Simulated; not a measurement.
# KP4: one candidate of a structure search

Where does this trial cell of KP4 go when cell and atoms are let free?

Method: DFT PBE, scalar-relativistic, plane waves, PAW.

## (1) Starting point

It takes space group Cmmm (No. 65, orthorhombic). Conventional cell: a = 3.333 Å, b = 10.925 Å, c = 3.466 Å, α = 90.00°, β = 90.00°, γ = 90.00°. Around K (site symmetry mmm) lie 12 P at 2.61 to 2.70 Å. P (site symmetry m2m) is surrounded by 3 P at 2.05 Å and 4 K at 2.61 Å. Around P (site symmetry m2m) lie 4 P at 2.05 Å and 2 K at 2.70 Å.

Coordinates:

```cif
data_structure
_symmetry_space_group_name_H-M 'P 1'
_symmetry_Int_Tables_number 1
_cell_length_a 5.7108
_cell_length_b 5.7108
_cell_length_c 3.4663
_cell_angle_alpha 90.000
_cell_angle_beta 90.000
_cell_angle_gamma 146.072
_cell_volume 63.10
loop_
_atom_site_label
_atom_site_type_symbol
_atom_site_fract_x
_atom_site_fract_y
_atom_site_fract_z
_atom_site_occupancy
K1 K 0.50000 0.50000 0.00000 1
P1 P 0.09403 0.90597 0.50000 1
P2 P 0.90597 0.09403 0.50000 1
P3 P 0.19500 0.80500 0.00000 1
P4 P 0.80500 0.19500 0.00000 1
```

Recipe of the guess: 3-, 4-connected net of one element, guests in its cages (Cmmm, No. 65). Its size is a rough estimate.

## (2) Probe: one point on a coarse mesh

Input file input.yaml:

```yaml
crystal:
  lattice:
    - [1.6662545, -5.46229142, 0.0]
    - [1.6662545, 5.46229142, 0.0]
    - [0.0, 0.0, 3.46627872]
  atoms:
    - { symbol: K, position: [0.5, 0.5, 0.0] }
    - { symbol: P, position: [0.09402612, 0.90597388, 0.5] }
    - { symbol: P, position: [0.90597388, 0.09402612, 0.5] }
    - { symbol: P, position: [0.1949989, 0.8050011, 0.0] }
    - { symbol: P, position: [0.8050011, 0.1949989, 0.0] }
basis:
  ecutwfc: 420
kpoints:
  mp_grid: { grid: [6, 6, 6] }
hamiltonian:
  xc: pbe
scf:
  occupations: { method: gaussian, width: 0.1 }
  lower_state_search: "off"
output:
  forces: true
  stress: true
  eigenvalues: true
```

Run with:

```sh
$ dft run input.yaml --threads 1 --pin off --max-ram 2560MiB --backend cpu --events-out ev --progress --plain --runs-dir out
```

The log of the run, shortened:

```text
[...]
SCF converged after 6 iterations
Free energy (F): -4552.139828 eV
[...]
E sigma→0 (E₀):  -4552.133765 eV
Entropy (-TS):   -0.012126 eV (-2.425 meV/atom)
Fermi energy:    14.210101 eV
[...]
--- Forces (eV/Å), atoms counted from 1 ---
  atom   1  K      0.00000000     0.00000000     0.00000000
  atom   2  P      0.00000000    -2.06909572    -0.00000000
  atom   3  P      0.00000000     2.06909572     0.00000000
  atom   4  P      0.00000000    -1.40969402    -0.00000000
  atom   5  P      0.00000000     1.40969402     0.00000000
[...]
--- Stress (GPa, compression-positive) ---
       65.221405      -0.000000       0.000000
       -0.000000      73.935217       0.000000
        0.000000       0.000000      75.650969
  P = ⅓ Tr σ = 71.6025 GPa (716.025 kbar)
--- Band table (eV; the first three rows and the last of 52) ---
  k-point 0: bands = ["-16.2228", "-3.7431", "-2.0631", "0.0732", "0.0913", "1.3862", "2.6074", "7.1666", "7.6716", "8.9448", "9.0861", "11.1780", "12.3538", "12.7687", "13.0944", "14.5328", "15.4367", "16.4609", "16.5328", "18.0769"]
[...]
```

It took 2 s on 1 thread of AMD EPYC 9R14 (Zen 4), shared host; peak memory 0.41 GiB.

Read-out: pressure 71.6 GPa, largest force 2.07 eV/Å, gap on this mesh none (metal). A guess like this is first relaxed loosely on the coarse mesh.

## (3) Rough relaxation on the coarse mesh

input.yaml: that of step 2 with these lines changed.

```diff
@@ -24 +24,6 @@
   eigenvalues: true
+relax:
+  adjacent_minimum: "off"
+  f_tol: 0.04
+  max_steps: 70
+  cell: { stress_tol: 0.4 }
```

Run with:

```sh
$ dft run input.yaml --threads 1 --pin off --max-ram 2560MiB --backend cpu --events-out ev --progress --plain --runs-dir out
```

The log of the run:

```text
Warning: RAYON_NUM_THREADS=1 ignored (pool sized by the plan → 1); use --threads N
Engine: dft, x86_64-unknown-linux-gnu
Pseudopotentials: kind: paw
Pseudopotential: K, paw, valence charge 9, recommended cutoff 420 eV (normal), K.paw
Pseudopotential: P, paw, valence charge 5, recommended cutoff 420 eV (normal), P.paw
Functional definition: PBE
  parameter kappa = 0.804
  parameter beta = 0.06672455060314922
  exchange = pbe_x(kappa = kappa, mu = beta*pi^2/3)
  correlation = pbe_c(beta = beta)
Crystal: 5 atoms, lattice volume = 63.097 Å³
Basis set: ecut = 420 eV, 1229 PW (Γ), exchange–correlation on 80×80×48 points (8 copies of the dense FFT grid, shifted against one another)
Bands: 20, of which v1, the nominal top of the filled ones, is band 15 counted from 1 (14 counted from 0)
Symmetry: 8 space group operations
Space group: Cmmm (ITA 65), of the structure as read, at distance tolerance 4.0e-5 Å
k-points: 52 of 216
Non-local potential: K, projectors of the file, l = 0: 3, l = 1: 2, l = 2: 2
Non-local potential: P, projectors of the file, l = 0: 2, l = 1: 2, l = 2: 2
PAW form: soft (Blöchl's): semilocal exchange-correlation on the pseudo side does not see the compensation charge
PAW one-centre angular grid: K, 110 points (default); XC on 64 Gauss nodes
PAW one-centre angular grid: P, 110 points (default); XC on 64 Gauss nodes
Initial density: superposition of atomic densities (neutral atoms: chi_scale 0, normalization atom), corrected by the library's trained network
Initial wavefunctions: pseudopotential atomic-orbital guess
Functional: x = pbe(κ = 0.804, μ = 0.2195149727645171), c = pbe(β = 0.06672455060314922)
SCF iter   1: F=—  HF=-4552.165320 eV  |F-HF|=—  |Δ(HF+E_count)|=         —  Δρ=7.16e-3  dr2=1.06e-1  ethr=1.77e-3  ⟨swp⟩=8.1  Hψ=6843  notcnv=0
preconditioner: auto → Kerker (q_TF=auto, 2.397 Å⁻¹)  [metal: Δε(μ)=0.006 eV  Ē_g=11.799 eV  σ=0.100 eV  W_gap=0.03  n_scr=14 (ndim 8)  ℏωp=24.3 eV  f_vac=0.000  D(μ)=2.40/eV (n_scr^D=18)]
SCF iter   2: F=—  HF=-4552.148231 eV  |F-HF|=—  |Δ(HF+E_count)|=   1.71e-2  Δρ=4.08e-3  dr2=3.62e-2  ethr=3.66e-4  ⟨swp⟩=1.1  Hψ=1461  notcnv=0  defer=1
SCF iter   3: F=—  HF=-4552.139888 eV  |F-HF|=—  |Δ(HF+E_count)|=   8.34e-3  Δρ=8.33e-4  dr2=5.39e-4  ethr=1.25e-4  ⟨swp⟩=2.3  Hψ=1337  notcnv=0  defer=1
SCF iter   4: F=—  HF=-4552.139836 eV  |F-HF|=—  |Δ(HF+E_count)|=   5.13e-5  Δρ=2.03e-4  dr2=4.94e-5  ethr=1.86e-6  ⟨swp⟩=2.5  Hψ=1638  notcnv=0  defer=1
SCF iter   5: F=—  HF=-4552.139827 eV  |F-HF|=—  |Δ(HF+E_count)|=   9.03e-6  Δρ=4.87e-5  dr2=2.13e-6  ethr=1.70e-7  ⟨swp⟩=2.5  Hψ=1431  notcnv=0  defer=8
SCF iter   6: F=-4552.139828 eV  HF=-4552.139828 eV  |F-HF|=1.32e-8  |Δ(HF+E_count)|=   2.79e-7  Δρ=1.03e-5  dr2=7.08e-8  ethr=3.45e-10  ⟨swp⟩=8.8  Hψ=6384  notcnv=0
SCF 1 converged in 6 iterations: F = -4552.139828 eV  dr2 = 7.08e-8
relax step   1: F+E_penalty+E_count = -4552.13982752 eV  Δ(F+E_penalty+E_count) = +0.000e0 eV  max|allowed force component| = 2.069e0 eV/Å  Δτ_max = 0.0000 Å  P = +71.603 GPa  Ω = 63.097 Å³  (6 SCF iters, dr2 threshold 1.00e-7 eV, accepted)
Crystal: 5 atoms, lattice volume = 72.099 Å³
Basis set: ecut = 420 eV, 1407 PW (Γ), exchange–correlation on 80×80×48 points (8 copies of the dense FFT grid, shifted against one another)
Initial density: handed on by an earlier stage of this run
Initial wavefunctions: those handed on with the density
iter 1 solved again at ethr=1.36e-3 eV; its pass at ethr=3.10e-3 eV (dr2=3.94e-1 eV) is discarded
SCF iter   1: F=—  HF=-4555.497804 eV  |F-HF|=—  |Δ(HF+E_count)|=         —  Δρ=1.47e-2  dr2=3.98e-1  ethr=1.36e-3  ⟨swp⟩=1.1  Hψ=7308  notcnv=0
preconditioner: auto → Kerker (q_TF=auto, 2.344 Å⁻¹)  [metal: Δε(μ)=0.038 eV  Ē_g=11.179 eV  σ=0.100 eV  W_gap=0.21  n_scr=14 (ndim 8)  ℏωp=22.7 eV  f_vac=0.000  D(μ)=3.11/eV (n_scr^D=26)]
SCF iter   2: F=—  HF=-4555.434725 eV  |F-HF|=—  |Δ(HF+E_count)|=   6.31e-2  Δρ=8.16e-3  dr2=1.18e-1  ethr=1.36e-3  ⟨swp⟩=1.4  Hψ=1095  notcnv=0
SCF iter   3: F=—  HF=-4555.406599 eV  |F-HF|=—  |Δ(HF+E_count)|=   2.81e-2  Δρ=1.51e-3  dr2=3.41e-3  ethr=4.06e-4  ⟨swp⟩=2.1  Hψ=1551  notcnv=0
SCF iter   4: F=—  HF=-4555.406270 eV  |F-HF|=—  |Δ(HF+E_count)|=   3.28e-4  Δρ=5.69e-4  dr2=4.22e-4  ethr=1.18e-5  ⟨swp⟩=2.3  Hψ=1539  notcnv=0
SCF iter   5: F=—  HF=-4555.406263 eV  |F-HF|=—  |Δ(HF+E_count)|=   7.43e-6  Δρ=1.20e-4  dr2=1.04e-5  ethr=1.45e-6  ⟨swp⟩=2.6  Hψ=1674  notcnv=0
SCF iter   6: F=—  HF=-4555.406267 eV  |F-HF|=—  |Δ(HF+E_count)|=   4.17e-6  Δρ=2.32e-5  dr2=5.86e-7  ethr=3.58e-8  ⟨swp⟩=2.4  Hψ=1702  notcnv=0
SCF iter   7: F=-4555.406267 eV  HF=-4555.406267 eV  |F-HF|=9.74e-10  |Δ(HF+E_count)|=   1.88e-7  Δρ=5.98e-6  dr2=3.46e-8  ethr=1.72e-9  ⟨swp⟩=8.2  Hψ=5086  notcnv=0
SCF 2 converged in 7 iterations: F = -4555.406267 eV  dr2 = 3.46e-8
relax step   2: F+E_penalty+E_count = -4555.40626711 eV  Δ(F+E_penalty+E_count) = -3.266e0 eV  max|allowed force component| = 1.665e0 eV/Å  Δτ_max = 0.0261 Å  P = +42.557 GPa  Ω = 72.099 Å³  energy of the carried Pulay correction = -2.174e-3 eV  (7 SCF iters, dr2 threshold 5.00e-7 eV, accepted)
Crystal: 5 atoms, lattice volume = 81.598 Å³
Basis set: ecut = 420 eV, 1597 PW (Γ), exchange–correlation on 80×80×48 points (8 copies of the dense FFT grid, shifted against one another)
iter 1 solved again at ethr=1.42e-3 eV; its pass at ethr=3.10e-3 eV (dr2=4.12e-1 eV) is discarded
SCF iter   1: F=—  HF=-4557.582210 eV  |F-HF|=—  |Δ(HF+E_count)|=         —  Δρ=1.17e-2  dr2=4.15e-1  ethr=1.42e-3  ⟨swp⟩=1.1  Hψ=7355  notcnv=0
preconditioner: auto → Kerker (q_TF=auto, 2.296 Å⁻¹)  [metal: Δε(μ)=0.006 eV  Ē_g=10.743 eV  σ=0.100 eV  W_gap=0.03  n_scr=14 (ndim 8)  ℏωp=21.4 eV  f_vac=0.000  D(μ)=2.08/eV (n_scr^D=14)]
SCF iter   2: F=—  HF=-4557.524338 eV  |F-HF|=—  |Δ(HF+E_count)|=   5.79e-2  Δρ=6.10e-3  dr2=1.05e-1  ethr=1.42e-3  ⟨swp⟩=1.7  Hψ=1145  notcnv=0
SCF iter   3: F=—  HF=-4557.502591 eV  |F-HF|=—  |Δ(HF+E_count)|=   2.17e-2  Δρ=1.55e-3  dr2=5.64e-3  ethr=3.60e-4  ⟨swp⟩=2.2  Hψ=1402  notcnv=0  defer=1
SCF iter   4: F=—  HF=-4557.501717 eV  |F-HF|=—  |Δ(HF+E_count)|=   8.74e-4  Δρ=5.99e-4  dr2=6.33e-4  ethr=1.94e-5  ⟨swp⟩=2.0  Hψ=1348  notcnv=0  defer=1
SCF iter   5: F=—  HF=-4557.501704 eV  |F-HF|=—  |Δ(HF+E_count)|=   1.30e-5  Δρ=1.44e-4  dr2=1.94e-5  ethr=2.18e-6  ⟨swp⟩=2.6  Hψ=1691  notcnv=0  defer=1
SCF iter   6: F=—  HF=-4557.501729 eV  |F-HF|=—  |Δ(HF+E_count)|=   2.51e-5  Δρ=2.69e-5  dr2=1.00e-6  ethr=6.71e-8  ⟨swp⟩=2.4  Hψ=1644  notcnv=0  defer=1
SCF iter   7: F=-4557.501729 eV  HF=-4557.501729 eV  |F-HF|=5.48e-9  |Δ(HF+E_count)|=   3.47e-7  Δρ=6.92e-6  dr2=5.41e-8  ethr=1.72e-9  ⟨swp⟩=8.5  Hψ=5394  notcnv=0
SCF 3 converged in 7 iterations: F = -4557.501729 eV  dr2 = 5.41e-8
relax step   3: F+E_penalty+E_count = -4557.50172928 eV  Δ(F+E_penalty+E_count) = -2.095e0 eV  max|allowed force component| = 1.651e0 eV/Å  Δτ_max = 0.0422 Å  P = +23.174 GPa  Ω = 81.598 Å³  energy of the carried Pulay correction = -4.177e-3 eV  (7 SCF iters, dr2 threshold 5.00e-7 eV, accepted)
[... from here on, the SCF cycles and remarks between the steps are left out ...]
relax step   4: F+E_penalty+E_count = -4558.67743055 eV  Δ(F+E_penalty+E_count) = -1.176e0 eV  max|allowed force component| = 1.313e0 eV/Å  Δτ_max = 0.0645 Å  P = +12.344 GPa  Ω = 89.711 Å³  energy of the carried Pulay correction = -5.694e-3 eV  (7 SCF iters, dr2 threshold 5.00e-7 eV, accepted)
relax step   5: F+E_penalty+E_count = -4559.40773093 eV  Δ(F+E_penalty+E_count) = -7.303e-1 eV  max|allowed force component| = 6.619e-1 eV/Å  Δτ_max = 0.0757 Å  P = +5.902 GPa  Ω = 96.299 Å³  energy of the carried Pulay correction = -6.815e-3 eV  (7 SCF iters, dr2 threshold 5.00e-7 eV, accepted)
relax step   6: F+E_penalty+E_count = -4559.96057726 eV  Δ(F+E_penalty+E_count) = -5.528e-1 eV  max|allowed force component| = 5.184e-1 eV/Å  Δτ_max = 0.0667 Å  P = +2.001 GPa  Ω = 101.023 Å³  energy of the carried Pulay correction = -7.566e-3 eV  (6 SCF iters, dr2 threshold 5.00e-7 eV, accepted)
relax step   7: F+E_penalty+E_count = -4560.45226676 eV  Δ(F+E_penalty+E_count) = -4.917e-1 eV  max|allowed force component| = 1.789e-1 eV/Å  Δτ_max = 0.0981 Å  P = -0.460 GPa  Ω = 104.371 Å³  energy of the carried Pulay correction = -8.074e-3 eV  (6 SCF iters, dr2 threshold 5.00e-7 eV, accepted)
relax step   8: F+E_penalty+E_count = -4560.61201738 eV  Δ(F+E_penalty+E_count) = -1.598e-1 eV  max|allowed force component| = 2.441e-1 eV/Å  Δτ_max = 0.0202 Å  P = -0.752 GPa  Ω = 105.432 Å³  energy of the carried Pulay correction = -8.230e-3 eV  (6 SCF iters, dr2 threshold 5.00e-7 eV, accepted)
relax step   9: F+E_penalty+E_count = -4560.73805346 eV  Δ(F+E_penalty+E_count) = -1.260e-1 eV  max|allowed force component| = 2.484e-1 eV/Å  Δτ_max = 0.0119 Å  P = -0.780 GPa  Ω = 105.616 Å³  energy of the carried Pulay correction = -8.257e-3 eV  (6 SCF iters, dr2 threshold 5.00e-7 eV, accepted)
relax step  10: F+E_penalty+E_count = -4560.74853741 eV  Δ(F+E_penalty+E_count) = -1.048e-2 eV  max|allowed force component| = 1.179e-2 eV/Å  Δτ_max = 0.0150 Å  P = -0.137 GPa  Ω = 105.015 Å³  energy of the carried Pulay correction = -8.169e-3 eV  (6 SCF iters, dr2 threshold 5.00e-7 eV, accepted)
relax step  11: F+E_penalty+E_count = -4560.75132670 eV  Δ(F+E_penalty+E_count) = -2.789e-3 eV  max|allowed force component| = 4.047e-2 eV/Å  Δτ_max = 0.0017 Å  P = -0.038 GPa  Ω = 104.870 Å³  energy of the carried Pulay correction = -8.147e-3 eV  (4 SCF iters, dr2 threshold 5.00e-7 eV, accepted)
relax step  12: F+E_penalty+E_count = -4560.75147396 eV  Δ(F+E_penalty+E_count) = -1.473e-4 eV  max|allowed force component| = 2.806e-2 eV/Å  Δτ_max = 0.0034 Å  P = -0.050 GPa  Ω = 104.752 Å³  energy of the carried Pulay correction = -8.130e-3 eV  (5 SCF iters, dr2 threshold 1.02e-7 eV, accepted)
relax step  13: F+E_penalty+E_count = -4561.18634091 eV  Δ(F+E_penalty+E_count) = -4.349e-1 eV  max|allowed force component| = 1.181e-2 eV/Å  Δτ_max = 0.0000 Å  P = +3.337 GPa  Ω = 104.752 Å³  stress off target by 5.21e0 GPa  SCF on the basis re-selected at this cell (its energy is not comparable with the rows above)  (6 SCF iters)
relax step  14: F+E_penalty+E_count = -4561.30802519 eV  Δ(F+E_penalty+E_count) = -1.217e-1 eV  max|allowed force component| = 3.057e-2 eV/Å  Δτ_max = 0.0193 Å  P = +1.234 GPa  Ω = 110.191 Å³  energy of the carried Pulay correction = -7.654e-4 eV  (7 SCF iters, dr2 threshold 5.00e-7 eV, accepted)
relax step  15: F+E_penalty+E_count = -4561.33530644 eV  Δ(F+E_penalty+E_count) = -2.728e-2 eV  max|allowed force component| = 1.531e-1 eV/Å  Δτ_max = 0.0383 Å  P = +0.420 GPa  Ω = 114.201 Å³  energy of the carried Pulay correction = -1.684e-3 eV  (7 SCF iters, dr2 threshold 5.00e-7 eV, accepted)
relax step  16: F+E_penalty+E_count = -4561.33958486 eV  Δ(F+E_penalty+E_count) = -4.278e-3 eV  max|allowed force component| = 5.604e-2 eV/Å  Δτ_max = 0.0108 Å  P = +0.068 GPa  Ω = 114.755 Å³  energy of the carried Pulay correction = -1.810e-3 eV  (6 SCF iters, dr2 threshold 5.00e-7 eV, accepted)
relax step  17: F+E_penalty+E_count = -4561.33942258 eV  Δ(F+E_penalty+E_count) = +1.623e-4 eV  max|allowed force component| = 5.158e-2 eV/Å  Δτ_max = 0.0076 Å  P = +0.004 GPa  Ω = 115.175 Å³  energy of the carried Pulay correction = -1.908e-3 eV  (6 SCF iters, dr2 threshold 1.96e-7 eV, rejected (line search))
relax step  18: F+E_penalty+E_count = -4561.33995763 eV  Δ(F+E_penalty+E_count) = -3.728e-4 eV  max|allowed force component| = 3.336e-3 eV/Å  Δτ_max = 0.0018 Å  P = +0.071 GPa  Ω = 114.943 Å³  energy of the carried Pulay correction = -1.854e-3 eV  (7 SCF iters, accepted)
Basis set: ecut = 420 eV, 2275 PW (Γ), exchange–correlation on 120×120×48 points (8 copies of the dense FFT grid, shifted against one another)
iter 1 solved again at ethr=7.70e-7 eV; its pass at ethr=3.10e-3 eV (dr2=2.23e-4 eV) is discarded
SCF iter   1: F=—  HF=-4561.343105 eV  |F-HF|=—  |Δ(HF+E_count)|=         —  Δρ=1.14e-4  dr2=1.49e-6  ethr=7.70e-7  ⟨swp⟩=3.9  Hψ=9681  notcnv=0
preconditioner: auto → Kerker (q_TF=auto, 2.169 Å⁻¹)  [metal: Δε(μ)=0.034 eV  Ē_g=10.637 eV  σ=0.100 eV  W_gap=0.19  n_scr=18 (ndim 8)  ℏωp=18.0 eV  f_vac=0.000  D(μ)=1.23/eV (n_scr^D=2)]
SCF iter   2: F=—  HF=-4561.343122 eV  |F-HF|=—  |Δ(HF+E_count)|=   1.64e-5  Δρ=6.09e-5  dr2=4.27e-7  ethr=5.13e-9  ⟨swp⟩=2.8  Hψ=1948  notcnv=0
SCF iter   3: F=-4561.343126 eV  HF=-4561.343126 eV  |F-HF|=1.52e-9  |Δ(HF+E_count)|=   4.93e-6  Δρ=2.09e-6  dr2=2.85e-9  ethr=1.10e-11  ⟨swp⟩=8.4  Hψ=6832  notcnv=0
SCF 19 converged in 3 iterations: F = -4561.343126 eV  dr2 = 2.85e-9
relax step  19: F+E_penalty+E_count = -4561.34312645 eV  Δ(F+E_penalty+E_count) = -3.169e-3 eV  max|allowed force component| = 3.449e-3 eV/Å  Δτ_max = 0.0000 Å  P = +0.102 GPa  Ω = 114.943 Å³  stress off target by 2.16e-1 GPa  SCF on the basis re-selected at this cell (its energy is not comparable with the rows above)  (3 SCF iters)
basis re-selected at this cell: Δ(F+E_penalty+E_count) = -3.169e-3 eV, ΔP = +0.031 GPa vs the last step (what re-selecting the basis moved, of the pressure what is left beyond the Pulay correction that the steps carried, after the strain that the cell walked since its last selection, with what the two solves' SCF thresholds leave and, on support functions, any second-order correction that the steps lacked; it is no measure of the basis error at this ecutwfc). The dense FFT grid was sized anew with the basis: this SCF ran on 60×60×24 points, the steps before it on 54×54×24, so part of this shift can come from that change (see relax.cell in the input reference). This SCF's stress stands 2.16e-1 GPa from its target on what of the cell is left free (relax.cell.stress_tol is 4.00e-1 GPa) and its largest allowed force component is 3.45e-3 eV/Å (relax.f_tol is 4.00e-2 eV/Å): within both
SCF converged after 3 iterations
Free energy (F): -4561.343126 eV
Harris-Foulkes:  -4561.343126 eV  (|F-HF|=1.52e-9)
Internal energy: -4561.336985 eV  (E = F + TS)
E sigma→0 (E₀):  -4561.340056 eV
Entropy (-TS):   -0.006142 eV (-1.228 meV/atom)
Fermi energy:    6.146673 eV
--- Per-component energies (eV) ---
  E_band       = -96.726695
  E_kinetic    = 534.679263
  E_local      = -855.760991  (includes V_loc(G=0)·N_el)
  E_nonlocal   = 147.594052
  E_hartree    = 271.546991
  E_xc         = -380.779649
  E_vxc        = -407.470020  (∫ρ·V_xc dr)
  E_paw        = -3059.019187  (= ΣΔE_a)
  E_vpaw       = -58.861920  (= ΣTr[D̂ρ^β])
  E_aug_tail   = 0.000009  (compensation charges beyond the density's cutoff)
  E_ewald      = -1219.597473
  E_smearing   = -0.006142  (= −TS)
  E_closure    = -0.000000  (closes the sum)
  Σ components = -4561.343126   (vs F -4561.343126, Δ=0.00e0)
--- Forces (eV/Å), atoms counted from 1 ---
  atom   1  K     -0.00000000     0.00000000     0.00000000
  atom   2  P      0.00000000    -0.00040222    -0.00000000
  atom   3  P     -0.00000000     0.00040222     0.00000000
  atom   4  P      0.00000000     0.00344883    -0.00000000
  atom   5  P     -0.00000000    -0.00344883     0.00000000
  max |Σ_I F_I| component: 8.67e-18 eV/Å
--- Stress (GPa, compression-positive) ---
        0.216377       0.000000      -0.000000
        0.000000       0.048416       0.000000
       -0.000000       0.000000       0.040108
  P = ⅓ Tr σ = 0.1016 GPa (1.016 kbar)
--- Band table (eV; the first three rows and the last of 52) ---
  k-point 0: bands = ["-24.6360", "-8.7845", "-8.1893", "-8.1291", "-7.8121", "-6.8312", "-2.5828", "0.0934", "0.4561", "2.5661", "3.2788", "3.6824", "3.9663", "4.4302", "6.1075", "7.1679", "8.2632", "9.2245", "9.3828", "10.2340"]
  k-point 1: bands = ["-24.6141", "-8.4777", "-8.1357", "-8.1024", "-8.0075", "-6.5174", "-2.6349", "0.1963", "0.3222", "1.0195", "2.2612", "3.4171", "4.2447", "4.6236", "6.0771", "7.8711", "9.1883", "9.6349", "9.9942", "10.1295"]
  k-point 2: bands = ["-24.5698", "-8.4138", "-8.0481", "-8.0413", "-7.5665", "-5.5503", "-3.6117", "-1.7271", "0.3309", "0.8881", "2.2912", "2.8371", "4.4586", "5.0031", "5.7006", "7.0515", "8.4853", "8.8912", "10.0271", "10.5979"]
  k-point 51: bands = ["-24.5474", "-8.5899", "-8.0207", "-8.0080", "-6.6911", "-4.7673", "-4.1619", "-3.7056", "1.2688", "1.3961", "1.8497", "2.7376", "3.4320", "5.0960", "5.9354", "7.3769", "7.8812", "8.8462", "9.2290", "9.7255"]
--- Relaxed structure (17 steps of the walk, 16 accepted, 2 SCFs on fresh bases) ---
  F+E_penalty+E_count = -4561.34312645 eV   max|allowed force component| = 3.449e-3 eV/Å   (the final SCF, on the basis selected at the relaxed cell)
  cell:  # Å, volume = 114.9431 Å³
    - [2.220138554723068, -7.806536392454479, -1.1698580358529898e-16]
    - [2.220138554723068, 7.806536392454479, 1.1698580358529898e-16]
    - [-3.594801198551391e-33, 7.423723311888434e-17, 3.3159991946464222]
  atoms:
    - { symbol: K, position: [0.5, 0.5, -5.418695824280392e-34] }
    - { symbol: P, position: [0.12743037274926006, 0.8725696272507399, 0.5] }
    - { symbol: P, position: [0.8725696272507399, 0.12743037274926006, 0.5] }
    - { symbol: P, position: [0.21908314025548514, 0.7809168597445149, -4.213612234270076e-18] }
    - { symbol: P, position: [0.7809168597445149, 0.21908314025548514, 4.213612234270076e-18] }
```

Wall time 50 s (1 thread of AMD EPYC 9R14 (Zen 4), shared host); peak memory 0.51 GiB.

The steps of the relaxation:

| step | energy from step 1 (eV/cell) | largest force component (eV/Å) | pressure (GPa) | volume (Å³) |
| --- | --- | --- | --- | --- |
| 1 | 0.0000 | 2.0691 | 71.60 | 63.10 |
| 2 | -3.2664 | 1.6652 | 42.56 | 72.10 |
| 3 | -5.3619 | 1.6510 | 23.17 | 81.60 |
| 4 | -6.5376 | 1.3126 | 12.34 | 89.71 |
| 5 | -7.2679 | 0.6619 | 5.90 | 96.30 |
| 6 | -7.8207 | 0.5184 | 2.00 | 101.02 |
| 7 | -8.3124 | 0.1789 | -0.46 | 104.37 |
| 8 | -8.4722 | 0.2441 | -0.75 | 105.43 |
| 9 | -8.5982 | 0.2484 | -0.78 | 105.62 |
| 10 | -8.6087 | 0.0118 | -0.14 | 105.01 |
| 11 | -8.6115 | 0.0405 | -0.04 | 104.87 |
| 12 | -8.6116 | 0.0281 | -0.05 | 104.75 |
| 13 | -9.0465 | 0.0118 | 3.34 | 104.75 |
| 14 | -9.1682 | 0.0306 | 1.23 | 110.19 |
| 15 | -9.1955 | 0.1531 | 0.42 | 114.20 |
| 16 | -9.1998 | 0.0560 | 0.07 | 114.76 |
| 17 | -9.1996 | 0.0516 | 0.00 | 115.18 |
| 18 | -9.2001 | 0.0033 | 0.07 | 114.94 |
| 19 | -9.2033 | 0.0034 | 0.10 | 114.94 |

Step 1 is the start. Steps 13, 19 each repeat the geometry before them on a plane-wave basis chosen anew, so the energy can jump there without any move. Step 17 was tried and not accepted.

Lengths and angles in the start's conventional setting:

|  | before | after | change |
| --- | --- | --- | --- |
| a (Å) | 3.333 | 4.440 | +33.2 % |
| b (Å) | 10.925 | 15.613 | +42.9 % |
| c (Å) | 3.466 | 3.316 | -4.3 % |
| volume (Å³/atom) | 12.62 | 22.99 | +82.2 % |
| shortest distance (Å) | 2.054 | 2.190 | +6.6 % |
| space group (0.01 Å) | Cmmm | Cmmm | same |

Forces and stress were held to the start's 8 operations: a distortion of lower symmetry was not tested.

(Continued in part 2 of 2.)
